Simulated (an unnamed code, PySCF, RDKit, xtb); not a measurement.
**Solving CH5FGeO2, step by step**

Task: start from the formula CH5FGeO2, draw up candidate structures, narrow them down in stages, and characterise the one that lies lowest at 298.15 K.

Plan: many cheap relaxations first (GFN2-xTB), then density-functional screening, relaxation at PBE0-D3(BJ)/def2-SVP, vibrations and a final energy. The numbers are computed, not measured.

4 further runs of the same task are left out: 4 set aside as unsound or not needed.

### 1 Possible bonding patterns

All bonding patterns within simple valence rules are listed by program: one Lewis structure each, at most two rings and one unusual centre or charged pair. O–O, O–halogen and N–halogen bonds and N–N–N chains are not drawn. That gives 19 candidates.

c066 C[O][Ge-]([OH2+])[F]; c089 O[CH](O)[GeH2][F]; c181 O[C@H](F)[O][GeH3]; c182 O[C](O)(F)[GeH3]; c191 O[CH2][Ge@H]([OH])[F]; c353 O[C@H](F)[OH+][GeH2-]; c366 [OH][Ge-]([OH2+])[CH2]F; c518 [OH][GeH2][O]CF; c538 [OH][GeH2][C@H](O)F; c586 OC[O][GeH2][F]; c640 [OH2+][GeH-][O]CF; c667 [OH][GeH-][OH+]CF; c691 C[O][Ge@H]([OH])[F]; c695 C[OH+][Ge-]([OH])[F]; c718 O[C@H](F)[GeH-][OH2+]; c747 OC[OH+][GeH-][F]; c748 [OH][GeH]([OH])[CH2]F; c777 [CH3][Ge]([OH])([OH])[F]; c808 O[CH2][Ge-]([OH2+])[F].

Candidates are built by distance geometry, with a force field where one applies, in up to four conformers (letters a to d). 6 starts with atoms placed at random are added, to find patterns that the rules miss.

### 2 First filter: tight binding

All 58 starts are relaxed the same way. One of them, c808b (enumerated, embedded by distance geometry and UFF), in full:

File start.xyz:

```xyz
10
c808b
C      0.151563    -1.140302     0.339484
F      2.623857     0.400299     1.007440
Ge     0.864992     0.571065     0.974424
O      0.468009    -1.368881    -0.958677
O      0.347817     1.867758    -0.074255
H      1.524760    -1.594114    -0.958968
H      0.435224    -1.984479     1.014136
H     -0.975020    -1.013947     0.365175
H     -0.617142     1.800162    -0.115463
H      0.695557     1.613116    -1.002726
```

Command:

```
$ xtb start.xyz --gfn 2 --opt
```

Standard output, shortened:

```text
* xtb version 6.7.1
[...]
          :  # basis functions                  31          :
[...]
          :  # electrons                        32          :
[...]
          :  Hamiltonian                  GFN2-xTB          :
[...]
          :  net charge                          0          :
          :  unpaired electrons                  0          :
[...]
   *** convergence criteria satisfied after 12 iterations ***
[...]
   *** GEOMETRY OPTIMIZATION CONVERGED AFTER 26 ITERATIONS ***
[...]
   *** convergence criteria satisfied after 3 iterations ***
[...]
         ::                     SUMMARY                     ::
         :::::::::::::::::::::::::::::::::::::::::::::::::::::
         :: total energy             -19.548692591488 Eh    ::
         :: gradient norm              0.000549495884 Eh/a0 ::
         :: HOMO-LUMO gap              3.848274975057 eV    ::
         ::.................................................::
         :: SCC energy               -19.635087355058 Eh    ::
         :: -> isotropic ES            0.048877354649 Eh    ::
         :: -> anisotropic ES         -0.001110871541 Eh    ::
         :: -> anisotropic XC         -0.000775814385 Eh    ::
         :: -> dispersion             -0.005358290081 Eh    ::
         :: repulsion energy           0.086394763570 Eh    ::
         :: add. restraining           0.000000000000 Eh    ::
         :: total charge               0.000000000000 e     ::
         :::::::::::::::::::::::::::::::::::::::::::::::::::::
[...]
        16        2.0000           -0.3556237              -9.6770 (HOMO)
        17                         -0.2142022              -5.8287 (LUMO)
[...]
          | TOTAL ENERGY              -19.548692591488 Eh   |
          | GRADIENT NORM               0.000549495884 Eh/α |
          | HOMO-LUMO GAP               3.848274975057 eV   |
           -------------------------------------------------
[...]
```

### 3 What the search left

58 of the 58 relaxations converged; 9 ended on a minimum already found. 49 distinct structures remain, the lowest 22 here:

| label | start | SMILES after | spin | energy (kcal/mol) | note |
| --- | --- | --- | --- | --- | --- |
| c695d | drawn | [CH3][OH].[OH][Ge][F] ‡ | singlet | -20.6 | fell apart |
| c695b | drawn | [CH3][OH].[OH][Ge][F] ‡ | singlet | -20.3 | fell apart |
| c695a | drawn | [CH3][OH].[OH][Ge][F] ‡ | singlet | -19.0 | fell apart |
| c066b | drawn | [CH3][O][Ge][F].[OH2] ‡ | singlet | -16.6 | fell apart |
| c066c | drawn | [CH3][O][Ge][F].[OH2] ‡ | singlet | -16.6 | fell apart |
| c066a | drawn | [CH3][O][Ge][F].[OH2] ‡ | singlet | -14.8 | fell apart |
| c777a | drawn | [CH3][Ge]([OH])([OH])[F] | singlet | 0.0 |  |
| c691c | drawn | C[O][Ge@H]([OH])[F] | singlet | 9.1 |  |
| c691a | drawn | C[O][Ge@H]([OH])[F] | singlet | 10.7 |  |
| c691b | drawn | C[O][Ge@H]([OH])[F] | singlet | 11.3 |  |
| c597 | random and drawn | [F][GeH].[OH][CH2][OH] ‡ | singlet | 14.3 | fell apart |
| c747a | drawn | [F][GeH].[OH][CH2][OH] ‡ | singlet | 18.3 | fell apart |
| c808b | drawn | [OH2].[OH][CH2][Ge][F] ‡ | singlet | 19.0 | fell apart |
| c747b | drawn | [F][GeH].[OH][CH2][OH] ‡ | singlet | 19.2 | fell apart |
| c808a | drawn | [OH2].[OH][CH2][Ge][F] ‡ | singlet | 22.3 | fell apart |
| c586a | drawn | OC[O][GeH2][F] | singlet | 22.4 |  |
| c586b | drawn | OC[O][GeH2][F] | singlet | 23.4 |  |
| c586d | drawn | OC[O][GeH2][F] | singlet | 23.4 |  |
| c808c | drawn | [OH2].[OH][CH2][Ge][F] ‡ | singlet | 23.6 | fell apart |
| c191b | drawn | O[CH2][Ge@H]([OH])[F] | singlet | 26.5 |  |
| c191a | drawn | O[CH2][Ge@H]([OH])[F] | singlet | 27.9 |  |
| c640b | drawn | [F][CH2][O][GeH].[OH2] ‡ | singlet | 30.2 | fell apart |

‡ marks the bonded skeleton alone, with all bonds drawn single: no Lewis structure was assigned that passes a check against the bond lengths.

### 4 Screening with a density functional

A choice of the minima (the low ones first, few conformers of a pattern, up to a cap) and the lowest that fell apart get a single point at r2SCAN-D4/def2-SVP on the tight-binding geometry, and one at HF/STO-3G for comparison. The lowest singlets are also tried as triplets at the same geometry (label ending in t). Within 30 kcal/mol but not screened, among others: c691b, c586d. The first, c777a:

File input.yaml:

```yaml
crystal:
  periodic: [false, false, false]
  atoms:
    - {symbol: C, position_ang: [0.281643, 0.424382, 0.215623]}
    - {symbol: F, position_ang: [2.402717, -0.637309, 2.121732]}
    - {symbol: Ge, position_ang: [2.172039, 0.458218, 0.743587]}
    - {symbol: O, position_ang: [2.649595, 2.021743, 1.264983]}
    - {symbol: O, position_ang: [3.382596, -0.095897, -0.374070]}
    - {symbol: H, position_ang: [0.153504, 0.984731, -0.704445]}
    - {symbol: H, position_ang: [-0.054102, -0.597583, 0.067382]}
    - {symbol: H, position_ang: [-0.311318, 0.882929, 0.999014]}
    - {symbol: H, position_ang: [3.587114, 2.164489, 1.389160]}
    - {symbol: H, position_ang: [3.472823, -1.041980, -0.473972]}
basis:
  gaussian: {orbitals: def2-SVP}
scf: {lower_state_search: "off"}
hamiltonian: {xc: r2scan, dispersion: d4}
```

Command:

```
$ dft run input.yaml --threads 2 --pin off --max-ram 4350MiB --events-out events.jsonl --progress --plain --runs-dir runs
```

Standard output, shortened:

```text
Warning: RAYON_NUM_THREADS=2 ignored (pool sized by the plan → 2); use --threads N
Functional definition: r2SCAN
  name "r2SCAN"
[...]
1233 factors; their error is unknown
[...]
mean field -64433.18209725 eV, -2367.8757676946 hartree, gradient 4.2e-6 eV, S^2 0.000000; 0 other end points of the search recorded, 0 dependent functions left out
reference -64433.18210656 eV, -2367.8757680367 hartree; 34, 34 occupied and 79, 79 virtual orbitals, 1233 factors
Total energy: -64433.22726824 eV, -2367.8774276977 hartree
Checks for a lower state left out: stability, starts, cluster_reference, orbital_swaps, neighbouring_geometries, increment
```

Wall time 6.4 s (2 threads of Intel Xeon at 2.50GHz (Skylake/Cascade Lake), shared host).

Relative energies in kcal/mol, each column from its lowest structure that stays in one piece:

| label | SMILES | spin | GFN2-xTB | HF/STO-3G | r2SCAN-D4/def2-SVP |
| --- | --- | --- | --- | --- | --- |
| c777a | [CH3][Ge]([OH])([OH])[F] | singlet | 0.0 | 0.0 | 0.0 |
| c691c | C[O][Ge@H]([OH])[F] | singlet | 9.1 | 10.5 | 22.1 |
| c691a | C[O][Ge@H]([OH])[F] | singlet | 10.7 | 8.6 | 22.9 |
| c695d | [CH3][OH].[OH][Ge][F] ‡ | singlet | -20.6 | 56.8 | 29.3 |
| c191b | O[CH2][Ge@H]([OH])[F] | singlet | 26.5 | 31.8 | 36.4 |
| c191a | O[CH2][Ge@H]([OH])[F] | singlet | 27.9 | 26.5 | 37.8 |
| c586a | OC[O][GeH2][F] | singlet | 22.4 | 19.7 | 39.0 |
| c586b | OC[O][GeH2][F] | singlet | 23.4 | 19.1 | 42.5 |
| c777at | [CH3][Ge]([OH])([OH])[F] | triplet | – | – | 167.0 |
| c691ct | C[O][Ge@H]([OH])[F] | triplet | – | – | 190.0 |

‡ marks the bonded skeleton alone, with all bonds drawn single: no Lewis structure was assigned that passes a check against the bond lengths.

Measured from c777a, GFN2-xTB misplaces c586b by 19 kcal/mol against r2SCAN-D4/def2-SVP, so minima dropped on its energies alone could hide the lowest isomer.

### 5 Refinement at PBE0-D3(BJ)/def2-SVP

3 candidates are relaxed at PBE0-D3(BJ)/def2-SVP (chosen among the lowest in one piece). The first, c777a:

input.yaml, as its differences from that of step 4:

```diff
@@ -15,3 +15,4 @@
   gaussian: {orbitals: def2-SVP}
-scf: {lower_state_search: "off"}
-hamiltonian: {xc: r2scan, dispersion: d4}
+hamiltonian: {xc: {name: PBE0}, dispersion: d3bj}
+scf: {lower_state_search: off}
+relax: {f_tol: 0.003}
```

Command:

```
$ dft run input.yaml --threads 2 --pin off --max-ram 4350MiB --events-out events.jsonl --progress --plain --runs-dir runs
```

Standard output, shortened:

```text
Warning: RAYON_NUM_THREADS=2 ignored (pool sized by the plan → 2); use --threads N
[...]
Functional definition: PBE0
  name "PBE0"
[...]
1186 factors; integrals over basis functions are off by at most 3.3e-4 eV
[...]
mean field -64421.80338990 eV, -2367.4576079122 hartree, gradient 5.6e-6 eV, S^2 0.000000; 0 other end points of the search recorded, 0 dependent functions left out
[...]
Atom 6 at    -0.127861    -0.570652     0.242077 Å, force     0.000629     0.001718    -0.000188 eV/Å
Atom 7 at    -0.275047     1.073417     0.945521 Å, force     0.000757    -0.000905    -0.001211 eV/Å
Atom 8 at     3.565312     2.092850     1.382536 Å, force    -0.000252     0.000224     0.000123 eV/Å
Atom 9 at     3.714839    -0.900264    -0.293031 Å, force    -0.000171     0.000306     0.000018 eV/Å
Dipole moment:    -0.037341    -0.075807    -0.179239 e Å
Checks for a lower state left out: stability, starts, cluster_reference, orbital_swaps, neighbouring_geometries, increment
```

Wall time 4.9 min (2 threads of Intel Xeon at 2.50GHz (Skylake/Cascade Lake), shared host).

Energy change by step (eV): 0.0000, -0.0727, -0.0895, -0.0925, -0.0954, -0.0972, -0.0996, -0.1016, -0.1019, -0.1019, -0.1020, -0.1021, -0.1017, -0.1023, -0.1019, -0.0831, -0.1023, -0.1024, -0.1025, -0.1025, -0.1025, -0.1025, -0.1025.

After the run. Bond lengths: C1–Ge3 1.914 Å, F2–Ge3 1.745 Å, Ge3–O4 1.756 Å, Ge3–O5 1.765 Å, C1–H6 1.099 Å, C1–H7 1.098 Å, C1–H8 1.098 Å, O4–H9 0.964 Å, O5–H10 0.964 Å. Some angles: C1–Ge3–F2 110.8°, C1–Ge3–O4 109.6°, C1–Ge3–O5 115.5°, F2–Ge3–O4 108.4°, F2–Ge3–O5 103.0°, O4–Ge3–O5 109.3°, Ge3–C1–H6 109.4°, Ge3–C1–H7 109.9°, Ge3–C1–H8 109.4°, Ge3–O4–H9 112.6°.

### 6 Ranking at PBE0-D3(BJ)/def2-SVP

| label | spin | r2SCAN-D4/def2-SVP (kcal/mol) | PBE0-D3(BJ)/def2-SVP, relaxed (kcal/mol) | time |
| --- | --- | --- | --- | --- |
| c777a | singlet | 0.0 | 0.0 | 4.9 min |
| c691c | singlet | 22.1 | 21.6 | 3.5 min |
| c691a | singlet | 22.9 | 22.9 | 98 s |

c777a: Bond lengths: C1–Ge3 1.914 Å, F2–Ge3 1.745 Å, Ge3–O4 1.756 Å, Ge3–O5 1.765 Å, C1–H6 1.099 Å, C1–H7 1.098 Å, C1–H8 1.098 Å, O4–H9 0.964 Å, O5–H10 0.964 Å. Some angles: C1–Ge3–F2 110.8°, C1–Ge3–O4 109.6°, C1–Ge3–O5 115.5°, F2–Ge3–O4 108.4°, F2–Ge3–O5 103.0°, O4–Ge3–O5 109.3°, Ge3–C1–H6 109.4°, Ge3–C1–H7 109.9°, Ge3–C1–H8 109.4°, Ge3–O4–H9 112.6°.

c691c: Bond lengths: F2–Ge3 1.740 Å, C1–O4 1.408 Å, Ge3–O4 1.749 Å, Ge3–O5 1.760 Å, C1–H6 1.104 Å, C1–H7 1.100 Å, C1–H8 1.104 Å, Ge3–H9 1.519 Å, O5–H10 0.964 Å. Some angles: F2–Ge3–O4 109.0°, F2–Ge3–O5 104.0°, O4–Ge3–O5 110.1°, C1–O4–Ge3 121.3°, F2–Ge3–H9 110.5°, O4–Ge3–H9 108.6°, O5–Ge3–H9 114.6°, O4–C1–H6 112.0°, O4–C1–H7 108.2°, O4–C1–H8 111.5°.

c691a: Bond lengths: F2–Ge3 1.727 Å, C1–O4 1.405 Å, Ge3–O4 1.758 Å, Ge3–O5 1.756 Å, C1–H6 1.105 Å, C1–H7 1.100 Å, C1–H8 1.106 Å, Ge3–H9 1.524 Å, O5–H10 0.964 Å. Some angles: F2–Ge3–O4 102.5°, F2–Ge3–O5 108.8°, O4–Ge3–O5 111.2°, C1–O4–Ge3 120.9°, F2–Ge3–H9 110.9°, O4–Ge3–H9 115.0°, O5–Ge3–H9 108.2°, O4–C1–H6 112.4°, O4–C1–H7 108.2°, O4–C1–H8 112.5°.

### 7 Harmonic analysis of the finalists

The lowest few in one piece go on as finalists. Harmonic vibrations at PBE0-D3(BJ)/def2-SVP test each finalist and give the zero-point energy and the thermal terms. The first, c777a:

File input.yaml:

```yaml
crystal:
  periodic: [false, false, false]
  atoms:
    - {symbol: C, position_ang: [0.281309, 0.448409, 0.233952]}
    - {symbol: F, position_ang: [2.409334, -0.762678, 1.989192]}
    - {symbol: Ge, position_ang: [2.129624, 0.412215, 0.730302]}
    - {symbol: O, position_ang: [2.608309, 1.990877, 1.331191]}
    - {symbol: O, position_ang: [3.248499, -0.092603, -0.537939]}
    - {symbol: H, position_ang: [0.182292, 0.872151, -0.774807]}
    - {symbol: H, position_ang: [-0.127861, -0.570652, 0.242077]}
    - {symbol: H, position_ang: [-0.275047, 1.073417, 0.945521]}
    - {symbol: H, position_ang: [3.565312, 2.092850, 1.382536]}
    - {symbol: H, position_ang: [3.714839, -0.900264, -0.293031]}
basis:
  gaussian:
    orbitals: def2-SVP
hamiltonian:
  xc: {name: PBE0}
  dispersion: d3bj
scf:
  lower_state_search: off
phonons: {}
```

Command:

```
$ dft run input.yaml --threads 2 --pin off --max-ram 4350MiB --events-out events.jsonl --progress --plain --runs-dir runs
```

Standard output, shortened:

```text
Warning: RAYON_NUM_THREADS=2 ignored (pool sized by the plan → 2); use --threads N
[... 2 set-up lines as earlier in the session ...]
[...]
1188 factors; integrals over basis functions are off by at most 3.4e-4 eV
[...]
mean field -64421.90500634 eV, -2367.4613422474 hartree, gradient 6.7e-7 eV, S^2 0.000000; 0 other end points of the search recorded, 0 dependent functions left out
[...]
Atom 9 at     3.714839    -0.900264    -0.293031 Å, force    -0.000012     0.000340    -0.000009 eV/Å
Dipole moment:    -0.037342    -0.075807    -0.179237 e Å
Vibrations: 57.52 113.62 179.30 205.44 210.19 237.74 265.74 311.78 632.31 708.50 736.16 754.88 803.28 809.03 885.49 904.30 1264.14 1425.79 1427.83 3083.37 3201.58 3204.82 3898.76 3904.68 cm⁻¹, zero-point energy 1.811796 eV
Checks for a lower state left out: stability, starts, cluster_reference, orbital_swaps, neighbouring_geometries, increment
```

It took 7.8 min on 2 threads of Intel Xeon at 2.50GHz (Skylake/Cascade Lake), shared host.

### 8 Zero-point energy and free-energy terms

At 298.15 K and 1 atm, ideal gas, rigid rotor and harmonic oscillator:

| label | SMILES | spin | point group | lowest mode (cm⁻¹) | zero-point (kcal/mol) | G − E (kcal/mol) |
| --- | --- | --- | --- | --- | --- | --- |
| c777a | [CH3][Ge]([OH])([OH])[F] | singlet | C1 | 58 | 41.8 | 20.8 |
| c691c | C[O][Ge@H]([OH])[F] | singlet | C1 | 64 | 41.7 | 20.7 |
| c691a | C[O][Ge@H]([OH])[F] | singlet | C1 | 40 | 41.7 | 20.6 |

Chiral structures get −RT ln 2 for their mirror image.

### 9 The final energy

Each finalist gets a single point at CCSD(T)/def2-SVP + MP2/def2-TZVPP - MP2/def2-SVP.

c777a, CCSD(T)/def2-SVP:

input.yaml, as its differences from that of step 7:

```diff
@@ -16,7 +16,4 @@
     orbitals: def2-SVP
-hamiltonian:
-  xc: {name: PBE0}
-  dispersion: d3bj
-scf:
-  lower_state_search: off
-phonons: {}
+correlation:
+  method: ccsd_t
+  frozen_orbitals: {Ge: 9, H: 0, C: 1, F: 1, O: 1}
```

Command:

```
$ dft run input.yaml --threads 2 --pin off --max-ram 4350MiB --events-out events.jsonl --progress --plain --runs-dir runs
```

Standard output, shortened:

```text
Warning: RAYON_NUM_THREADS=2 ignored (pool sized by the plan → 2); use --threads N
Functional definition: HF
  name "HF"
[...]
1107 factors; integrals over basis functions are off by at most 1.2e-3 eV
[...]
mean field -64352.88829098 eV, -2364.9250247393 hartree, gradient 1.1e-6 eV, S^2 0.000000; 0 other end points of the search recorded, 0 dependent functions left out
13 core orbitals not correlated: weight in the atoms' cores, before any rotation towards them, 1.000 or more for the frozen orbitals, at most 0.000 for the correlated occupied ones
reference -64352.88829098 eV, -2364.9250247393 hartree; 21, 21 occupied and 79, 79 virtual orbitals, 1107 factors
second order -25.41206423 eV of doubles, -0.00000000 eV of singles
cycle   1  -25.20688260 eV  change    2.1e-1 eV  update   1.1e-1
[...]
cycle   9  -25.92579157 eV  change    2.3e-6 eV  update   1.1e-5
perturbative correction -0.58931662 eV, -0.0216569864 hartree
Total energy: -64379.40339918 eV, -2365.8994369929 hartree
```

Wall time 34 s (2 threads of Intel Xeon at 2.50GHz (Skylake/Cascade Lake), shared host); peak memory 0.62 GiB.

### 10 c777a at MP2/def2-TZVPP

File input.yaml:

```yaml
crystal:
  periodic: [false, false, false]
  atoms:
    - symbol: C
      position_ang: [0.281309, 0.448409, 0.233952]
    - symbol: F
      position_ang: [2.409334, -0.762678, 1.989192]
    - symbol: Ge
      position_ang: [2.129624, 0.412215, 0.730302]
    - symbol: O
      position_ang: [2.608309, 1.990877, 1.331191]
    - symbol: O
      position_ang: [3.248499, -0.092603, -0.537939]
    - symbol: H
      position_ang: [0.182292, 0.872151, -0.774807]
    - symbol: H
      position_ang: [-0.127861, -0.570652, 0.242077]
    - symbol: H
      position_ang: [-0.275047, 1.073417, 0.945521]
    - symbol: H
      position_ang: [3.565312, 2.092850, 1.382536]
    - symbol: H
      position_ang: [3.714839, -0.900264, -0.293031]
basis:
  gaussian:
    orbitals: def2-TZVPP
correlation:
  method: mp2
  frozen_orbitals: {Ge: 9, H: 0, C: 1, F: 1, O: 1}
```

Command:

```
$ dft run input.yaml --threads 2 --pin off --max-ram 4350MiB --events-out events.jsonl --progress --plain --runs-dir runs
```

Standard output, shortened:

```text
Warning: RAYON_NUM_THREADS=2 ignored (pool sized by the plan → 2); use --threads N
[... 2 set-up lines as earlier in the session ...]
[...]
1503 factors; integrals over basis functions are off by at most 1.2e-3 eV
[...]
mean field -64370.28892044 eV, -2365.5644860772 hartree, gradient 3.7e-6 eV, S^2 0.000000; 0 other end points of the search recorded, 0 dependent functions left out
13 core orbitals not correlated: weight in the atoms' cores, before any rotation towards them, 1.000 or more for the frozen orbitals, at most 0.000 for the correlated occupied ones
reference -64370.28892044 eV, -2365.5644860772 hartree; 21, 21 occupied and 208, 208 virtual orbitals, 1503 factors
second order -31.65666338 eV of doubles, -0.00000000 eV of singles
Total energy: -64401.94558382 eV, -2366.7278469988 hartree
```

Wall time 16 s (2 threads of Intel Xeon at 2.50GHz (Skylake/Cascade Lake), shared host); peak memory 0.59 GiB.

### 11 c691c at CCSD(T)/def2-SVP

File input.yaml:

```yaml
crystal:
  periodic: [false, false, false]
  atoms:
    - {symbol: C, position_ang: [-0.150577, 1.525586, -0.978469]}
    - {symbol: F, position_ang: [2.286716, 0.898793, -3.352095]}
    - {symbol: Ge, position_ang: [2.411051, 0.736694, -1.624056]}
    - {symbol: O, position_ang: [0.811230, 0.497227, -0.959163]}
    - {symbol: O, position_ang: [3.058114, 2.286151, -1.096701]}
    - {symbol: H, position_ang: [0.284342, 2.504494, -0.710868]}
    - {symbol: H, position_ang: [-0.929956, 1.282179, -0.240786]}
    - {symbol: H, position_ang: [-0.629046, 1.613800, -1.969574]}
    - {symbol: H, position_ang: [3.270525, -0.462536, -1.262526]}
    - {symbol: H, position_ang: [3.182066, 2.896055, -1.833352]}
basis:
  gaussian: {orbitals: def2-SVP}
correlation: {method: ccsd_t, frozen_orbitals: {Ge: 9, H: 0, C: 1, F: 1, O: 1}}
```

Command:

```
$ dft run input.yaml --threads 2 --pin off --max-ram 4350MiB --events-out events.jsonl --progress --plain --runs-dir runs
```

Standard output, shortened:

```text
Warning: RAYON_NUM_THREADS=2 ignored (pool sized by the plan → 2); use --threads N
[... 2 set-up lines as earlier in the session ...]
[...]
1104 factors; integrals over basis functions are off by at most 1.3e-3 eV
[...]
mean field -64352.04755166 eV, -2364.8941281388 hartree, gradient 1.4e-6 eV, S^2 0.000000; 0 other end points of the search recorded, 0 dependent functions left out
13 core orbitals not correlated: weight in the atoms' cores, before any rotation towards them, 1.000 or more for the frozen orbitals, at most 0.000 for the correlated occupied ones
reference -64352.04755166 eV, -2364.8941281388 hartree; 21, 21 occupied and 79, 79 virtual orbitals, 1104 factors
second order -25.27647817 eV of doubles, -0.00000000 eV of singles
cycle   1  -25.09722415 eV  change    1.8e-1 eV  update   1.2e-1
[...]
cycle   9  -25.87291445 eV  change   -5.4e-6 eV  update   1.5e-5
perturbative correction -0.59373599 eV, -0.0218193953 hartree
Total energy: -64378.51420209 eV, -2365.8667596027 hartree
```

Run time: 34 s. Hardware: 2 threads of Intel Xeon at 2.50GHz (Skylake/Cascade Lake), shared host; peak memory 0.61 GiB.

(Continued in part 2 of 2.)
